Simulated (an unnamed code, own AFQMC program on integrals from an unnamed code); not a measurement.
# Se2+ (quartet): AFQMC on the coupled-cluster ladder at distance Se1–Se2 = 1.833 Å, cc-pVDZ, part 2 of 2

unnamed code, Gaussian basis, and an in-house AFQMC program on its integrals; all values are calculated; cc-pVDZ, frozen cores. Earlier steps stand in the parts before.

## Step 11: Phaseless AFQMC, single-determinant trial on UHF

It reads the integrals that the CCSD(T) run on this determinant wrote.

On the command line:

```sh
> afqmc ham --method phaseless --trial hf --walkers 120 --populations 1 --least-time 40 --time-step 0.005 --steps-per-block 20 --equilibration-blocks 112 --max-blocks 600 --target-error 0.0012000000000000001 --factor-cut 1e-05 --start spin_pure --seed 9648 --taylor-order 6
```

Log:

```text
orbitals 26  electrons 7 4  factors 199 of 656
reference energy -4799.16612779 Eh
CCSD correlation -0.18189311 Eh in 9 cycles, weight of the determinant in the CISD state 0.9049
energy of the start -4799.166574 Eh
 block  time / (1/Eh)  mean weight  energy / Eh
     1     0.100  1.0003  -4799.201355
     2     0.200  0.9998  -4799.222654
     3     0.300  1.0013  -4799.242961
     4     0.400  1.0012  -4799.255686
     5     0.500  1.0025  -4799.270510
     6     0.600  1.0016  -4799.290010
     7     0.700  1.0012  -4799.304125
     8     0.800  1.0012  -4799.315178
     9     0.900  1.0003  -4799.318338
    10     1.000  0.9994  -4799.323686
    18     1.800  0.9997  -4799.359379
    35     3.500  1.0004  -4799.343635
    52     5.200  1.0015  -4799.346956
    69     6.900  1.0008  -4799.341816
    86     8.600  1.0001  -4799.333926
   103    10.300  0.9978  -4799.355397
   120    12.000  1.0011  -4799.358466
   137    13.700  1.0004  -4799.351435
   154    15.400  0.9986  -4799.359449
   171    17.100  1.0009  -4799.349379
   188    18.800  0.9989  -4799.350072
   205    20.500  0.9989  -4799.334843
   222    22.200  0.9992  -4799.351719
   239    23.900  1.0015  -4799.351221
   256    25.600  1.0011  -4799.365133
   273    27.300  1.0004  -4799.341713
   290    29.000  1.0007  -4799.340281
   307    30.700  1.0004  -4799.348557
   324    32.400  0.9997  -4799.355411
   341    34.100  1.0011  -4799.346313
   358    35.800  1.0009  -4799.343188
   375    37.500  0.9994  -4799.354481
   392    39.200  0.9987  -4799.349493
   409    40.900  0.9993  -4799.352758
   426    42.600  1.0025  -4799.365187
   443    44.300  1.0003  -4799.358544
   460    46.000  0.9989  -4799.359855
   477    47.700  0.9998  -4799.361433
   494    49.400  1.0011  -4799.350314
   511    51.100  1.0007  -4799.346145
   528    52.800  1.0015  -4799.335115
   545    54.500  0.9990  -4799.375548
   562    56.200  0.9992  -4799.344020
   579    57.900  1.0008  -4799.331912
   596    59.600  0.9999  -4799.328556
   613    61.300  1.0012  -4799.354609
   630    63.000  1.0013  -4799.348429
   647    64.700  0.9990  -4799.340454
   664    66.400  1.0006  -4799.348093
   681    68.100  0.9980  -4799.379225
   698    69.800  1.0002  -4799.355904
blocks merged  error / Eh  count
     1  0.000522  600
     2  0.000695  300
     4  0.000923  150
     8  0.001171  75
    16  0.001321  37
    32  0.001751  18
    64  0.001790  9
energy -4799.350141 +/- 0.001751 Eh
```

Energy -130596.9704 ± 0.0477 eV. The run doesn't count as converged. Caveats: constraint bias not in the error; error not settled.

## Step 12: Free-projection AFQMC, CISD trial on UHF

It reads the integrals that the CCSD(T) run on this determinant wrote.

On the command line:

```sh
> afqmc ham --method free --trial cisd --walkers 60 --time-step 0.03 --max-blocks 80 --target-error 0.0004 --factor-cut 1e-05 --seed 929 --times 0,0.21,0.42,0.81,1.2,1.8,2.4,3 --taylor-order 8
```

Log:

```text
orbitals 26  electrons 7 4  factors 199 of 656
reference energy -4799.16612779 Eh
CCSD correlation -0.18189311 Eh in 9 cycles, weight of the determinant in the CISD state 0.9049
repeat  energy at the last time / Eh  error
    10  -4799.353942  0.000402
    20  -4799.353469  0.000386
    30  -4799.353092  0.000351
time / (1/Eh)  energy / Eh  error  mean overlap
  0.00  -4799.348319  0.000138  1.1071
  0.21  -4799.350498  0.000190  1.1072
  0.42  -4799.351918  0.000233  1.0948
  0.81  -4799.352595  0.000229  1.1021
  1.20  -4799.352843  0.000249  1.1143
  1.80  -4799.352554  0.000255  1.1436
  2.40  -4799.353109  0.000252  1.1682
  3.00  -4799.353107  0.000340  1.1692
energy -4799.353107 +/- 0.000340 Eh
```

Energy -130597.0511 ± 0.0093 eV. Caveats: remainder of the start not in the error.

## Step 13: Phaseless AFQMC, single-determinant trial on UHF (settings varied)

It reads the integrals that the CCSD(T) run on this determinant wrote.

On the command line:

```sh
> afqmc ham --method phaseless --trial hf --walkers 40 --populations 1 --least-time 40 --time-step 0.02 --steps-per-block 50 --equilibration-blocks 3 --max-blocks 18 --target-error 0.0008 --factor-cut 1e-05 --start spin_pure --seed 6382 --taylor-order 4
```

Log:

```text
orbitals 26  electrons 7 4  factors 199 of 656
reference energy -4799.16612779 Eh
CCSD correlation -0.18189311 Eh in 9 cycles, weight of the determinant in the CISD state 0.9049
energy of the start -4799.166574 Eh
 block  time / (1/Eh)  mean weight  energy / Eh
     1     1.000  1.0123  -4799.323572
     2     2.000  1.0056  -4799.329941
     3     3.000  0.9886  -4799.315916
     4     4.000  0.9962  -4799.340180
     5     5.000  0.9955  -4799.337284
     6     6.000  1.0051  -4799.382209
     7     7.000  1.0045  -4799.371268
     8     8.000  1.0027  -4799.376823
     9     9.000  1.0003  -4799.353899
    10    10.000  0.9976  -4799.386124
    11    11.000  1.0021  -4799.364947
    12    12.000  0.9954  -4799.358039
    13    13.000  1.0028  -4799.325282
    14    14.000  1.0120  -4799.353303
    15    15.000  0.9963  -4799.356543
    16    16.000  1.0071  -4799.348956
    17    17.000  1.0028  -4799.356418
    18    18.000  0.9858  -4799.353344
    19    19.000  1.0032  -4799.330557
    20    20.000  1.0037  -4799.349032
    21    21.000  1.0051  -4799.350564
blocks merged  error / Eh  count
     1  0.003909  18
     2  0.004785  9
energy -4799.355270 +/- 0.003909 Eh
```

Energy -130597.1100 ± 0.1064 eV. The run doesn't count as converged. Caveats: constraint bias not in the error; error not settled; error above the target.

## Step 14: All levels side by side

On the UHF determinant, counted from CCSD(T) (a yardstick, not exact):

| level | energy (eV) | from CCSD(T) (meV) | statistical error (meV) |
| --- | --- | --- | --- |
| HF | -130591.9632 | +5066.1 |  |
| MP2 | -130596.2074 | +821.9 |  |
| CCSD | -130596.9127 | +116.5 |  |
| CCSD(T) | -130597.0293 | 0.0 |  |
| Phaseless AFQMC, CISD trial, step 0.005, 60 walkers | -130597.0317 | -2.4 | 6.4 |
| Free-projection AFQMC, CISD trial, step 0.03, 60 walkers | -130597.0511 | -21.9 | 9.3 |

The functionals' totals stand on their own zeros and serve differences with other points: PBE -130663.774 eV; r2SCAN -130682.700 eV; PBE0 -130668.014 eV; B3LYP -130685.113 eV; wB97M-V -130676.206 eV; B2PLYP -130660.209 eV.

## Step 15: Outcome

What follows sums up all 2 parts.

| quantity | value |
| --- | --- |
| Phaseless AFQMC, CISD trial on UHF from CCSD(T) | -2.4 ± 6.4 meV |
| Free-projection AFQMC, CISD trial on UHF from CCSD(T) | -21.9 ± 9.3 meV |

**Reading.** On UHF the phaseless walk with the CISD trial lies -2.4 meV from CCSD(T), within three error bars. Free projection has no constraint; at the last time it gives -21.9 ± 9.3 meV, and from a start that isn't spin pure other spins can mix in. Error bars are statistical and leave out the constraint, the time step and what remains of the start.
